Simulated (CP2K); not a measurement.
# GFN2-xTB run of Mg2H2F2 ((HMg-mu-F)2)

Aim: the energy difference between two shapes of Mg2H2F2 ((HMg-mu-F)2) at GFN2-xTB, from 2 runs. 

The calculation is run with CP2K 2026.2.

2 further runs of the same task are left out: 2 set aside as unsound or not needed.

## Step 1: The molecule

Mg2H2F2 has 6 atoms, charge 0, and is taken as a singlet. The shape comes from GFN2-xTB, which is rough for such elements, and wasn't checked as a minimum.

Bond lengths: Mg1–F3 1.860 Å, F3–Mg4 1.856 Å, Mg1–F6 1.860 Å, Mg4–F6 1.857 Å, Mg1–H2 1.527 Å, Mg4–H5 1.526 Å. Angles: Mg1–F3–Mg4 94.7°, F3–Mg1–F6 85.3°, F3–Mg4–F6 85.4°, Mg1–F6–Mg4 94.6°, H2–Mg1–F3 137.3°, H2–Mg1–F6 137.5°, F3–Mg4–H5 137.2°, H5–Mg4–F6 137.4°.

## Step 2: Energy and gradient at GFN2-xTB

qs.inp

```
&global
    project qs
    run_type ENERGY_FORCE
    print_level MEDIUM
&end global

&force_eval
    method QUICKSTEP
    &dft
        charge 0
        multiplicity 1
        &qs
            method XTB
            eps_default 1.0E-10
            &xtb
                gfn_type TBLITE
                &tblite
                    method GFN2
                &end tblite
                check_atomic_charges F
            &end xtb
        &end qs
        &poisson
            periodic NONE
            poisson_solver ANALYTIC
        &end poisson
        &scf
            scf_guess ATOMIC
            eps_scf 1.0E-07
            max_scf 150
            added_mos 8
            &diagonalization
                algorithm STANDARD
            &end diagonalization
            &mixing
                method DIRECT_P_MIXING
                alpha 0.4
            &end mixing
            &smear ON
                method FERMI_DIRAC
                electronic_temperature [K] 300
            &end smear
        &end scf
        &print
            &moments
                periodic F
                reference COM
                max_moment 1
            &end moments
            &mo ON
                energies T
                occupation_numbers T
                ndigits 6
                &each
                    qs_scf 0
                &end each
                add_last NUMERIC
            &end mo
            &hirshfeld OFF
            &end hirshfeld
        &end print
    &end dft
    &subsys
        &cell
            abc [angstrom] 14.3 17.7 13.1
            periodic NONE
        &end cell
        &coord
            Mg    -0.094710    -1.347550     0.207590
            H     -0.194660    -2.856040     0.419500
            F     -1.128900    -0.004050    -0.556420
            Mg     0.093030     1.347450    -0.200740
            H      0.201520     2.850870    -0.441660
            F      1.123730     0.009310     0.571730
        &end coord
        &topology
            &center_coordinates
            &end center_coordinates
        &end topology
    &end subsys
    &print
        &forces ON
        &end forces
    &end print
&end force_eval
```

Launch:

```
OMP_NUM_THREADS=1 cp2k.psmp -i qs.inp > qs.out 2>&1
```

Output, shortened:

```text
CP2K| version string:                                       CP2K version 2026.2
[...]
 GLOBAL| Method name                                                        CP2K
[...]
 GLOBAL| Run type                                                   ENERGY_FORCE
[...]
                             - Atoms:                                          6
[...]
                             - Spherical basis functions:                     28
[...]
 Number of electrons:                                                         20
[...]
  *** SCF run converged in    16 steps ***
[...]
  Fermi energy:                                                -0.28776763647934
[...]
 TB_DIPOLE| Moment [Debye]          0.00246483      -0.01706260      -0.00446881
 TB_DIPOLE| Derivative [a.u.]       0.00000000       0.00000000       0.00000000
[...]
 ENERGY| Total FORCE_EVAL ( QS ) energy [hartree]            -11.802794211088298
 FORCES| Atomic forces [hartree/bohr]
 FORCES|   Atom     x               y               z               |f|
 FORCES|      1  1.82554293E-05  2.09066874E-04 -4.40188972E-05   2.14429200E-04
 FORCES|      2  6.61587241E-06  3.75257143E-05  2.12888805E-05   4.36482008E-05
 FORCES|      3 -4.78515911E-05 -2.73418140E-04  1.39067694E-05   2.77922025E-04
 FORCES|      4  5.24235532E-05  2.47935857E-04 -2.19314340E-05   2.54364710E-04
 FORCES|      5  9.15824446E-06  3.32597573E-06  2.20043703E-05   2.40650757E-05
 FORCES|      6 -3.86015083E-05 -2.24436281E-04  8.75031102E-06   2.27899734E-04
 FORCES| Sum     8.55164464E-18 -2.71050543E-20  6.07492030E-18
 FORCES| Total atomic force                                       1.04898054E-17
[...]
```

It took 1.4 s on 1 thread of Intel Xeon Platinum 8259CL at 2.50GHz (Skylake/Cascade Lake), shared host; peak memory 0.19 GiB.

## Step 3: The distorted shape at the same level

qs.inp

```
&FORCE_EVAL
  METHOD QS
  &DFT
    CHARGE 0
    MULTIPLICITY 1
    &QS
      METHOD XTB
      EPS_DEFAULT 1.0E-10
      &XTB
        GFN_TYPE TBLITE
        &TBLITE
          METHOD GFN2
        &END TBLITE
        CHECK_ATOMIC_CHARGES F
      &END XTB
    &END QS
    &POISSON
      PERIODIC NONE
      POISSON_SOLVER ANALYTIC
    &END POISSON
    &SCF
      SCF_GUESS ATOMIC
      EPS_SCF 1.0E-07
      MAX_SCF 150
      ADDED_MOS 8
      &DIAGONALIZATION
        ALGORITHM STANDARD
      &END DIAGONALIZATION
      &MIXING
        METHOD DIRECT_P_MIXING
        ALPHA 0.4
      &END MIXING
      &SMEAR ON
        METHOD FERMI_DIRAC
        ELECTRONIC_TEMPERATURE [K] 300
      &END SMEAR
    &END SCF
    &PRINT
      &MOMENTS
        PERIODIC F
        REFERENCE COM
        MAX_MOMENT 1
      &END MOMENTS
      &MO ON
        ENERGIES T
        OCCUPATION_NUMBERS T
        NDIGITS 6
        &EACH
          QS_SCF 0
        &END EACH
        ADD_LAST NUMERIC
      &END MO
      &HIRSHFELD OFF
      &END HIRSHFELD
    &END PRINT
  &END DFT
  &SUBSYS
    &CELL
      ABC [angstrom] 14.4 17.7 13.2
      PERIODIC NONE
    &END CELL
    &COORD
      Mg    -0.094710    -1.347550     0.207590
      H     -0.194660    -2.856040     0.419500
      F     -1.251076    -0.139181    -0.591983
      Mg     0.093030     1.347450    -0.200740
      H      0.201520     2.850870    -0.441660
      F      1.123730     0.009310     0.571730
    &END COORD
    &TOPOLOGY
      &CENTER_COORDINATES
      &END CENTER_COORDINATES
    &END TOPOLOGY
  &END SUBSYS
  &PRINT
    &FORCES ON
    &END FORCES
  &END PRINT
&END FORCE_EVAL

&GLOBAL
  PROJECT qs
  RUN_TYPE ENERGY_FORCE
  PRINT_LEVEL MEDIUM
&END GLOBAL
```

Launch:

```
OMP_NUM_THREADS=1 cp2k.psmp -i qs.inp -o qs.out
```

Output, shortened:

```text
CP2K| version string:                                       CP2K version 2026.2
[...]
 GLOBAL| Method name                                                        CP2K
[...]
 GLOBAL| Run type                                                   ENERGY_FORCE
[...]
                             - Atoms:                                          6
[...]
                             - Spherical basis functions:                     28
[...]
 Number of electrons:                                                         20
[...]
  *** SCF run converged in    18 steps ***
[...]
  Fermi energy:                                                -0.29051035652196
[...]
 TB_DIPOLE| Moment [Debye]          0.35116749       0.53055696       0.06606628
 TB_DIPOLE| Derivative [a.u.]       0.00000000       0.00000000       0.00000000
[...]
 ENERGY| Total FORCE_EVAL ( QS ) energy [hartree]            -11.800115791351775
 FORCES| Atomic forces [hartree/bohr]
 FORCES|   Atom     x               y               z               |f|
 FORCES|      1 -2.64521661E-03 -2.35544049E-03 -9.07569761E-04   3.65635798E-03
 FORCES|      2  4.30454646E-04 -3.26982002E-04  2.97572511E-04   6.17055777E-04
 FORCES|      3  1.01476290E-02  8.17853906E-03  3.52225059E-03   1.35007083E-02
 FORCES|      4 -5.40038855E-03 -8.50270748E-03 -1.08186008E-03   1.01306788E-02
 FORCES|      5 -3.50509009E-04  1.72023367E-05 -1.64495853E-04   3.87571118E-04
 FORCES|      6 -2.18196947E-03  2.98938857E-03 -1.66589740E-03   4.05865112E-03
 FORCES| Sum    -1.38777878E-17 -6.07153217E-18  8.23993651E-18
 FORCES| Total atomic force                                       1.72439279E-17
[...]
```

It took 1.2 s on 1 thread of Intel Xeon Platinum 8259CL at 2.50GHz (Skylake/Cascade Lake), shared host; peak memory 0.19 GiB.

## Step 4: Outcome

Level: GFN2-xTB.

| quantity | value |
| --- | --- |
| first shape: total energy | -11.80279 Eh |
| first shape: dipole moment (from atomic charges alone) | 0.02 D |
| first shape: HOMO energy | -11.79 eV |
| first shape: LUMO energy | -6.93 eV |
| first shape: HOMO–LUMO gap | 4.86 eV |
| first shape: largest force on an atom | 0.014 eV/Å |
| distorted shape: total energy | -11.80012 Eh |
| distorted shape: dipole moment (from atomic charges alone) | 0.64 D |
| distorted shape: HOMO energy | -11.77 eV |
| distorted shape: LUMO energy | -7.01 eV |
| distorted shape: HOMO–LUMO gap | 4.76 eV |
| distorted shape: largest force on an atom | 0.694 eV/Å |
| energy change with the atoms displaced | 0.073 eV |

With the atoms displaced the energy rises by 0.07 eV (7.0 kJ/mol). The dipole (distorted shape) comes from point charges on the atoms alone, without atomic dipoles, so it is partial.
